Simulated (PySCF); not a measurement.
# GaH⁺: changing the method

What do other methods print for GaH⁺?

Method: method and basis as typed in the scripts; program: PySCF 2.14.0.

1 further run of the same task is left out (it didn't finish).

## 1. The starting structure

GaH⁺: 2 atoms, charge 1, spin multiplicity 2.

Bond lengths: Ga1–H2 1.544 Å.

## 2. The base run

File input.py:

```python
from pyscf import gto, scf

mol = gto.M(
    atom='Ga 0 0 0; H 0 0 1.544',
    basis='crenbl',
    ecp={'Ga': 'crenbl'},
    charge=1,
    spin=1,
    verbose=4,
)
mf = scf.UHF(mol)
mf.kernel()
mf.dip_moment()
print('orbital energies (hartree):', [e[max(0, n-3):n+3].round(4) for e, n in zip(mf.mo_energy, mol.nelec)])
```

Started as:

```bash
$ OMP_NUM_THREADS=1 python input.py
```

Log:

```text
PySCF version 2.14.0

[INPUT] verbose = 4
[INPUT] num. atoms = 2
[INPUT] num. electrons = 13
[INPUT] charge = 1
[INPUT] spin (= nelec alpha-beta = 2S) = 1
[INPUT] symmetry False subgroup None
[INPUT] Mole.unit = angstrom
[INPUT] Symbol           X                Y                Z      unit          X                Y                Z       unit  Magmom
[INPUT]  1 Ga     0.000000000000   0.000000000000   0.000000000000 AA    0.000000000000   0.000000000000   0.000000000000 Bohr   0.0
[INPUT]  2 H      0.000000000000   0.000000000000   1.544000000000 AA    0.000000000000   0.000000000000   2.917737136328 Bohr   0.0

nuclear repulsion = 4.45550760489637
number of shells = 14
number of NR pGTOs = 36
number of NR cGTOs = 36
basis = crenbl
ecp = {'Ga': 'crenbl'}

******** <class 'pyscf.scf.uhf.UHF'> ********
method = UHF
initial guess = minao
damping factor = 0
level_shift factor = 0
DIIS = <class 'pyscf.scf.diis.CDIIS'>
diis_start_cycle = 1
diis_space = 8
diis_damp = 0
SCF conv_tol = 1e-09
SCF conv_tol_grad = None
SCF max_cycles = 50
direct_scf = True
direct_scf_tol = 1e-13
number electrons alpha = 7  beta = 6
Set gradient conv threshold to 3.16228e-05
init E= -75.6867949630792
[... the frontier-level lines of each cycle are left out ...]

cycle= 1 E= -77.789901511903  delta_E= -2.1  |g|= 0.184  |ddm|= 1.33
cycle= 2 E= -77.8159264432128  delta_E= -0.026  |g|= 0.0559  |ddm|= 0.415
cycle= 3 E= -77.8191920720361  delta_E= -0.00327  |g|= 0.0301  |ddm|= 0.125
cycle= 4 E= -77.8198012421976  delta_E= -0.000609  |g|= 0.00925  |ddm|= 0.05
cycle= 5 E= -77.8199370839334  delta_E= -0.000136  |g|= 0.00144  |ddm|= 0.0315
cycle= 6 E= -77.819940131861  delta_E= -3.05e-06  |g|= 0.000236  |ddm|= 0.0041
cycle= 7 E= -77.8199402180229  delta_E= -8.62e-08  |g|= 6.6e-05  |ddm|= 0.000664
cycle= 8 E= -77.8199402289867  delta_E= -1.1e-08  |g|= 3.11e-05  |ddm|= 0.000255
cycle= 9 E= -77.8199402328223  delta_E= -3.84e-09  |g|= 1.5e-05  |ddm|= 0.000142
cycle= 10 E= -77.8199402339154  delta_E= -1.09e-09  |g|= 2.72e-06  |ddm|= 9.81e-05
cycle= 11 E= -77.8199402339394  delta_E= -2.4e-11  |g|= 4.17e-07  |ddm|= 1.4e-05
Extra cycle  E= -77.8199402339397  delta_E= -2.27e-13  |g|= 1.65e-07  |ddm|= 6.49e-07
converged SCF energy = -77.8199402339397  <S^2> = 0.78016635  2S+1 = 2.0299422

WARN: System has nonzero charge 1; the dipole moment is origin-dependent.
Location of origin: [0. 0. 0.]

Dipole moment(X, Y, Z, Debye):  0.00000,  0.00000,  0.05881
orbital energies (hartree): [array([-1.4354, -0.8511, -0.6356, -0.2047, -0.2047, -0.0564]), array([-1.4312, -1.4291, -0.7596, -0.2454, -0.1819, -0.1819])]
```

Run time: 0.66 s. Hardware: 1 thread of Intel Xeon Platinum 8488C, shared host; peak memory 0.11 GiB.

Base result: E(SCF) = -77.819940 Eh, 11 cycles, ⟨S²⟩ = 0.780.

The bond length is a typed value, not an optimised one. The dipole of an ion depends on the origin.

## 3. CCSD(T)

Variant 1 changes step after the SCF: none → ccsd(t).

input.py, as its differences from that of step 2:

```diff
@@ -1,2 +1,2 @@
-from pyscf import gto, scf
+from pyscf import gto, scf, cc
 
@@ -12,2 +12,5 @@
 mf.kernel()
+mycc = cc.CCSD(mf)
+mycc.kernel()
+mycc.ccsd_t()
 mf.dip_moment()
```

Started as:

```bash
$ OMP_NUM_THREADS=1 python input.py
```

Log:

```text
[... 36 set-up lines left out, the same as in an earlier log ...]
init E= -75.6867949630792
[... the frontier-level lines of each cycle are left out ...]

cycle= 1 E= -77.789901511903  delta_E= -2.1  |g|= 0.184  |ddm|= 1.33
cycle= 2 E= -77.8159264432128  delta_E= -0.026  |g|= 0.0559  |ddm|= 0.415
cycle= 3 E= -77.8191920720361  delta_E= -0.00327  |g|= 0.0301  |ddm|= 0.125
cycle= 4 E= -77.8198012421976  delta_E= -0.000609  |g|= 0.00925  |ddm|= 0.05
cycle= 5 E= -77.8199370839334  delta_E= -0.000136  |g|= 0.00144  |ddm|= 0.0315
cycle= 6 E= -77.819940131861  delta_E= -3.05e-06  |g|= 0.000236  |ddm|= 0.0041
cycle= 7 E= -77.8199402180229  delta_E= -8.62e-08  |g|= 6.6e-05  |ddm|= 0.000664
cycle= 8 E= -77.8199402289867  delta_E= -1.1e-08  |g|= 3.11e-05  |ddm|= 0.000255
cycle= 9 E= -77.8199402328223  delta_E= -3.84e-09  |g|= 1.5e-05  |ddm|= 0.000142
cycle= 10 E= -77.8199402339154  delta_E= -1.09e-09  |g|= 2.72e-06  |ddm|= 9.81e-05
cycle= 11 E= -77.8199402339394  delta_E= -2.4e-11  |g|= 4.17e-07  |ddm|= 1.4e-05
Extra cycle  E= -77.8199402339397  delta_E= -2.27e-13  |g|= 1.65e-07  |ddm|= 6.49e-07
converged SCF energy = -77.8199402339397  <S^2> = 0.78016635  2S+1 = 2.0299422

******** <class 'pyscf.cc.uccsd.UCCSD'> ********
CC2 = 0
CCSD nocc = (np.int64(7), np.int64(6)), nmo = (36, 36)
max_cycle = 50
direct = 0
conv_tol = 1e-07
conv_tol_normt = 1e-06
diis_space = 6
diis_start_cycle = 0
diis_start_energy_diff = 1e+09
Init t2, MP2 energy = -0.30636497676221
Init E_corr(UCCSD) = -0.306364976762232
cycle = 1  E_corr(UCCSD) = -0.286015177944277  dE = 0.0203497988  norm(t1,t2) = 0.0578468
cycle = 2  E_corr(UCCSD) = -0.294683762174742  dE = -0.00866858423  norm(t1,t2) = 0.027728
cycle = 3  E_corr(UCCSD) = -0.295832193577431  dE = -0.0011484314  norm(t1,t2) = 0.0160886
cycle = 4  E_corr(UCCSD) = -0.297375476806227  dE = -0.00154328323  norm(t1,t2) = 0.00564073
cycle = 5  E_corr(UCCSD) = -0.29734887673068  dE = 2.66000755e-05  norm(t1,t2) = 0.00232477
cycle = 6  E_corr(UCCSD) = -0.297237783575868  dE = 0.000111093155  norm(t1,t2) = 0.000818206
cycle = 7  E_corr(UCCSD) = -0.297285864609253  dE = -4.80810334e-05  norm(t1,t2) = 0.000341147
cycle = 8  E_corr(UCCSD) = -0.297285590868847  dE = 2.73740406e-07  norm(t1,t2) = 7.90217e-05
cycle = 9  E_corr(UCCSD) = -0.29728183394869  dE = 3.75692016e-06  norm(t1,t2) = 2.86869e-05
cycle = 10  E_corr(UCCSD) = -0.297282932681641  dE = -1.09873295e-06  norm(t1,t2) = 5.50386e-06
cycle = 11  E_corr(UCCSD) = -0.297282767327557  dE = 1.65354084e-07  norm(t1,t2) = 1.57721e-06
cycle = 12  E_corr(UCCSD) = -0.297282823643657  dE = -5.63161004e-08  norm(t1,t2) = 4.7197e-07
UCCSD converged
E(UCCSD) = -78.11722305758332  E_corr = -0.2972828236436571
UCCSD(T) correction = -0.00411155455280043

WARN: System has nonzero charge 1; the dipole moment is origin-dependent.
Location of origin: [0. 0. 0.]

Dipole moment(X, Y, Z, Debye):  0.00000,  0.00000,  0.05881
orbital energies (hartree): [array([-1.4354, -0.8511, -0.6356, -0.2047, -0.2047, -0.0564]), array([-1.4312, -1.4291, -0.7596, -0.2454, -0.1819, -0.1819])]
```

Wall time 1.9 s (1 thread of Intel Xeon Platinum 8488C, shared host); peak memory 0.17 GiB.

This run: E(SCF) = -77.819940 Eh (no change), 11 cycles, E(CCSD) − E(SCF) = -0.29728 Eh, (T) = -0.00411 Eh, ⟨S²⟩ = 0.780.

## 4. TDA

Variant 2 changes step after the SCF: none → tda; number of roots: none → 4.

input.py, as its differences from that of step 2:

```diff
@@ -1,2 +1,2 @@
-from pyscf import gto, scf
+from pyscf import gto, scf, tdscf
 
@@ -12,2 +12,6 @@
 mf.kernel()
+td = tdscf.TDA(mf)
+td.nstates = 4
+td.kernel()
+td.analyze(verbose=3)
 mf.dip_moment()
```

Started as:

```bash
$ OMP_NUM_THREADS=1 python input.py
```

Log:

```text
[... 36 set-up lines left out, the same as in an earlier log ...]
init E= -75.6867949630792
[... the frontier-level lines of each cycle are left out ...]

cycle= 1 E= -77.789901511903  delta_E= -2.1  |g|= 0.184  |ddm|= 1.33
cycle= 2 E= -77.8159264432128  delta_E= -0.026  |g|= 0.0559  |ddm|= 0.415
cycle= 3 E= -77.8191920720361  delta_E= -0.00327  |g|= 0.0301  |ddm|= 0.125
cycle= 4 E= -77.8198012421976  delta_E= -0.000609  |g|= 0.00925  |ddm|= 0.05
cycle= 5 E= -77.8199370839334  delta_E= -0.000136  |g|= 0.00144  |ddm|= 0.0315
cycle= 6 E= -77.819940131861  delta_E= -3.05e-06  |g|= 0.000236  |ddm|= 0.0041
cycle= 7 E= -77.8199402180229  delta_E= -8.62e-08  |g|= 6.6e-05  |ddm|= 0.000664
cycle= 8 E= -77.8199402289867  delta_E= -1.1e-08  |g|= 3.11e-05  |ddm|= 0.000255
cycle= 9 E= -77.8199402328223  delta_E= -3.84e-09  |g|= 1.5e-05  |ddm|= 0.000142
cycle= 10 E= -77.8199402339154  delta_E= -1.09e-09  |g|= 2.72e-06  |ddm|= 9.81e-05
cycle= 11 E= -77.8199402339394  delta_E= -2.4e-11  |g|= 4.17e-07  |ddm|= 1.4e-05
Extra cycle  E= -77.8199402339397  delta_E= -2.27e-13  |g|= 1.65e-07  |ddm|= 6.49e-07
converged SCF energy = -77.8199402339397  <S^2> = 0.78016635  2S+1 = 2.0299422

******** <class 'pyscf.tdscf.uhf.TDA'> for <class 'pyscf.scf.uhf.UHF'> ********
nstates = 4
deg_eia_thresh = 1.000e-03
wfnsym = None
conv_tol = 1e-05
eigh lindep = 1e-12
eigh level_shift = 0
eigh max_cycle = 100

Excitation energies (eV)
[4.3950013  4.3950013  6.11415154 8.22469626]

** Excitation energies and oscillator strengths **
Excited State   1:      4.39500 eV    282.10 nm  f=0.0481
Excited State   2:      4.39500 eV    282.10 nm  f=0.0481
Excited State   3:      6.11415 eV    202.78 nm  f=0.0744
Excited State   4:      8.22470 eV    150.75 nm  f=0.0936

WARN: System has nonzero charge 1; the dipole moment is origin-dependent.
Location of origin: [0. 0. 0.]

Dipole moment(X, Y, Z, Debye):  0.00000,  0.00000,  0.05881
orbital energies (hartree): [array([-1.4354, -0.8511, -0.6356, -0.2047, -0.2047, -0.0564]), array([-1.4312, -1.4291, -0.7596, -0.2454, -0.1819, -0.1819])]
```

Run time: 1 s. Hardware: 1 thread of Intel Xeon Platinum 8488C, shared host.

Outcome: E(SCF) = -77.819940 Eh (no change), 11 cycles, ⟨S²⟩ = 0.780, excitations 4.39, 4.39, 6.11, 8.22 eV.

The absorption lines that the run found.

excitation energy (eV) (relative intensity): 4.39 (100), 6.11 (77), 8.22 (97)

(Continued in part 2 of 3.)
